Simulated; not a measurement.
**Sr2MgC4: from a guess to a relaxed structure**

Aim: relax a trial structure of Sr2MgC4 and see where it ends.

Program: an electronic-structure code. Level of theory: DFT PBE+D3(BJ), scalar-relativistic, plane waves, PAW. These are calculated values, not measurements.

1 further run of the same task is left out (it didn't finish).

### 1 The structure to begin with

It takes space group P3m1 (No. 156, trigonal). The conventional cell has a = 3.569 Å, b = 3.569 Å, c = 10.670 Å, α = 90.00°, β = 90.00°, γ = 120.00°. Sr (site symmetry 3m) is surrounded by 6 C at 2.40 Å. Mg (site symmetry 3m) is surrounded by 4 C at 1.99 to 2.18 Å. C (site symmetry 3m) has 1 Mg at 1.99 Å and 3 Sr at 2.40 Å as nearest neighbours. Around C (site symmetry 3m) lie 3 Sr at 2.40 Å. C (site symmetry 3m) is surrounded by 3 Mg at 2.18 Å and 3 Sr at 2.40 Å.

Structure file:

```
Sr Mg C
1.0
     3.56912    0.00000    0.00000
    -1.78456    3.09095    0.00000
     0.00000    0.00000   10.67010
Sr Mg C
2 1 4
Direct
  0.00000 0.00000 0.11516
  0.00000 0.00000 0.59806
  0.66667 0.33333 0.41663
  0.66667 0.33333 0.23032
  0.33333 0.66667 0.00000
  0.66667 0.33333 0.71322
  0.33333 0.66667 0.48290
```

A structure generator made this guess: Mg between sheets of the CeN2 type, stage 2 (P3m1, No. 156). The dimensions are guesses.

### 2 A first look at the guess

input.yaml reads:

```yaml
crystal:
  lattice:
    - [3.56911935, 0.0, 0.0]
    - [-1.78455968, 3.09094803, 0.0]
    - [0.0, 0.0, 10.67009681]
  atoms:
    - { symbol: Sr, position: [0.0, 0.0, 0.11515805] }
    - { symbol: Sr, position: [0.0, 0.0, 0.59805918] }
    - { symbol: Mg, position: [0.66666667, 0.33333333, 0.41663118] }
    - { symbol: C, position: [0.66666667, 0.33333333, 0.23031609] }
    - { symbol: C, position: [0.33333333, 0.66666667, 0.0] }
    - { symbol: C, position: [0.66666667, 0.33333333, 0.71321722] }
    - { symbol: C, position: [0.33333333, 0.66666667, 0.48290113] }
basis:
  ecutwfc: 420
kpoints:
  mp_grid: { grid: [6, 6, 2] }
hamiltonian:
  xc: pbe
  dispersion: d3bj
scf:
  occupations: { method: gaussian, width: 0.1 }
  lower_state_search: "off"
output:
  forces: true
  stress: true
  eigenvalues: true
```

The run is started by

```console
> dft run input.yaml --threads 1 --pin off --max-ram 2560MiB --backend cpu --events-out ev --progress --plain --runs-dir out
```

Standard output, cut to the lines that bear on the results:

```text
[...]
SCF converged after 9 iterations
Free energy (F): -9998.403389 eV
[...]
E sigma→0 (E₀):  -9998.386200 eV
Entropy (-TS):   -0.034378 eV (-4.911 meV/atom)
Fermi energy:    6.346352 eV
[...]
--- Forces (eV/Å), atoms counted from 1 ---
  atom   1  Sr    -0.00000000    -0.00000000    -0.07088177
  atom   2  Sr     0.00000000    -0.00000000     3.10890039
  atom   3  Mg     0.00000000     0.00000000    -0.67135011
  atom   4  C     -0.00000000     0.00000000    -1.00555123
  atom   5  C      0.00000000     0.00000000    -0.93828228
  atom   6  C     -0.00000000    -0.00000000     0.94733314
  atom   7  C     -0.00000000     0.00000000    -1.37010266
[...]
--- Stress (GPa, compression-positive) ---
       18.858320       0.000000      -0.000000
        0.000000      18.858320      -0.000000
       -0.000000      -0.000000      12.250773
  P = ⅓ Tr σ = 16.6558 GPa (166.558 kbar)
--- Band table (eV; the first three rows and the last of 14) ---
[...]
```

Run time: 2.8 s. Hardware: 1 thread of Intel Xeon 6975P-C (Granite Rapids), shared host; peak memory 0.39 GiB.

The probe gives pressure 16.7 GPa, largest force 3.11 eV/Å, gap on this mesh none (metal). A cheap, loose relaxation comes first.

### 3 Spin check on a coarse mesh

input.yaml reads:

```yaml
crystal:
  lattice:
    - [3.56911935, 0.0, 0.0]
    - [-1.78455968, 3.09094803, 0.0]
    - [0.0, 0.0, 10.67009681]
  atoms:
    - { symbol: Sr, position: [0.0, 0.0, 0.11515805] }
    - { symbol: Sr, position: [0.0, 0.0, 0.59805918] }
    - { symbol: Mg, position: [0.66666667, 0.33333333, 0.41663118] }
    - { symbol: C, position: [0.66666667, 0.33333333, 0.23031609], spin: 1.0 }
    - { symbol: C, position: [0.33333333, 0.66666667, 0.0], spin: 1.0 }
    - { symbol: C, position: [0.66666667, 0.33333333, 0.71321722], spin: 1.0 }
    - { symbol: C, position: [0.33333333, 0.66666667, 0.48290113], spin: 1.0 }
basis:
  ecutwfc: 420
kpoints:
  mp_grid: { grid: [6, 6, 2] }
hamiltonian:
  xc: pbe
  dispersion: d3bj
scf:
  occupations: { method: gaussian, width: 0.1 }
  lower_state_search: "off"
output:
  forces: true
  stress: true
  eigenvalues: true
  populations: true
magnetization:
  spin_polarized: true
```

The run is started by

```console
> dft run input.yaml --threads 1 --pin off --max-ram 2560MiB --backend cpu --events-out ev --progress --plain --runs-dir out
```

Standard output:

```text
[... 67 lines left out ...]
SCF 1 converged in 34 iterations: F = -9999.083564 eV  dr2 = 1.23e-8
SCF converged after 34 iterations
Magnetization: 1.8351 μB (23.9175 up, 22.0825 down)
Absolute magnetization: 6.8624 μB (∫|ρ↑−ρ↓|, with the PAW one-centre terms)
Spin contamination: 2.2640 ħ² per cell (⟨S²⟩ above its minimum at these occupations)
Per-site moments (μB) at R_I (Å): [(0.02422556118844424, 0.9896583030590014), (0.06673663928303514, 0.9896583030590014), (-0.02079168415102798, 0.8200500195788434), (-1.0384857797485463, 0.8200500195788434), (1.56615797253143, 0.9896583256010629), (1.4648937700190536, 0.9896583030590014), (-0.5248564300662875, 0.8986636347815362)]
Free energy (F): -9999.083564 eV
Harris-Foulkes:  -9999.083564 eV  (|F-HF|=3.72e-9)
Internal energy: -9999.067085 eV  (E = F + TS)
E sigma→0 (E₀):  -9999.075325 eV
Entropy (-TS):   -0.016480 eV (-2.354 meV/atom)
Fermi energy:    6.541148 eV
--- Per-component energies (eV) ---
  E_band       = -491.027240
  E_kinetic    = 922.711754
  E_local      = -4415.885285  (includes V_loc(G=0)·N_el)
  E_nonlocal   = 616.673770
  E_hartree    = 1558.027889
  E_xc         = -570.306065
  E_vxc        = -602.745511  (∫ρ·V_xc dr)
  E_paw        = -6073.482435  (= ΣΔE_a)
  E_vpaw       = -127.836893  (= ΣTr[D̂ρ^β])
  E_aug_tail   = 0.000013  (compensation charges beyond the density's cutoff)
  E_ewald      = -2035.191913
  E_disp       = -1.614813  (pairwise vdW)
  E_smearing   = -0.016480  (= −TS)
  E_closure    = -0.000000  (closes the sum)
  Σ components = -9999.083564   (vs F -9999.083564, Δ=0.00e0)
--- Forces (eV/Å), atoms counted from 1 ---
  atom   1  Sr    -0.00000000    -0.00000000     0.08356317
  atom   2  Sr     0.00000000    -0.00000000     2.74146933
  atom   3  Mg     0.00000000     0.00000000    -0.81045945
  atom   4  C     -0.00000000    -0.00000000    -0.65509388
  atom   5  C      0.00000000     0.00000000    -1.25643309
  atom   6  C      0.00000000    -0.00000000     1.20225484
  atom   7  C     -0.00000000     0.00000000    -1.30522481
  max |Σ_I F_I| component: 7.61e-5 eV/Å
--- Stress (GPa, compression-positive) ---
       24.755752       0.000000      -0.000000
        0.000000      24.755752      -0.000000
        0.000000      -0.000000      18.206447
  P = ⅓ Tr σ = 22.5727 GPa (225.727 kbar)
--- Band table (eV; the first three rows and the last of 28) ---
  k-point 0 ↑: bands = ["-67.4048", "-34.1997", "-34.1437", "-34.1437", "-26.4188", "-26.2615", "-9.2544", "-9.1525", "-8.2600", "-8.2600", "-8.1529", "-8.1529", "-3.5977", "-3.0776", "-1.5325", "-0.3504", "3.5670", "5.0029", "5.0282", "5.0282", "5.2959", "5.2959", "5.8403", "7.1579", "7.1579", "7.8523", "8.2798", "8.2798", "12.2419", "12.2419", "12.8019", "13.1755"]
  k-point 1 ↑: bands = ["-67.4048", "-34.1997", "-34.1437", "-34.1437", "-26.4188", "-26.2615", "-9.2476", "-9.1598", "-8.2600", "-8.2600", "-8.1529", "-8.1529", "-3.5118", "-3.2073", "-1.4221", "-0.4361", "4.0392", "4.1670", "5.0310", "5.0310", "5.2918", "5.2918", "6.5023", "7.1637", "7.1637", "7.5372", "8.2743", "8.2743", "12.2514", "12.2514", "12.8800", "13.1590"]
  k-point 2 ↑: bands = ["-67.4047", "-34.1992", "-34.1461", "-34.1443", "-26.3854", "-26.2263", "-9.1346", "-9.0603", "-8.7019", "-8.6566", "-8.3340", "-8.2330", "-3.0627", "-2.6729", "-1.6746", "-0.5519", "4.0122", "4.4260", "5.0464", "5.2155", "5.2693", "5.4381", "6.1628", "6.6800", "6.9002", "7.7620", "7.8808", "8.1008", "11.4607", "12.4978", "12.9366", "13.3432"]
  k-point 13 ↓: bands = ["-67.4216", "-34.2337", "-34.1649", "-34.1642", "-26.2384", "-26.0264", "-9.3483", "-9.2094", "-9.1955", "-9.1382", "-8.5827", "-8.5218", "-2.4380", "-1.9622", "0.0924", "0.2576", "3.9422", "4.5361", "4.5587", "5.4058", "5.6304", "6.2528", "6.7939", "6.8346", "7.9397", "8.0657", "8.2390", "8.4262", "11.6558", "13.2251", "13.2972", "13.8988"]
--- Löwdin populations: 7 sites ---
  site symbol       q [e]    m [muB]
     0     Sr      8.1963     0.0102
     1     Sr      8.2177     0.0330
     2     Mg      8.5745     0.0330
     3      C      5.1411    -1.8174
     4      C      4.7163     2.2408
     5      C      4.6997     2.0831
     6      C      5.6190    -0.8231
  spilling = 0.018159 (of n_electrons = 46.000000)
```

Wall time 16 s (1 thread of Intel Xeon 6975P-C (Granite Rapids), shared host); peak memory 0.42 GiB.

Per atom:

```csv
atom,moment in the atom's sphere (μB),Löwdin electrons
Sr1,0.02,8.20
Sr2,0.07,8.22
Mg3,-0.02,8.57
C4,-1.04,5.14
C5,1.57,4.72
C6,1.46,4.70
C7,-0.52,5.62
```

The Löwdin counts miss 0.84 of the 46 electrons, which the atomic orbitals do not span, so they are no charges.

The same cell is solved with trial moments on C. The largest site moment that stays is 1.57 μB and the cell's total 1.84 μB. The workflow keeps spin only above 0.25 μB on a site, so spin is kept from here on.

[end of part 1 of 3]
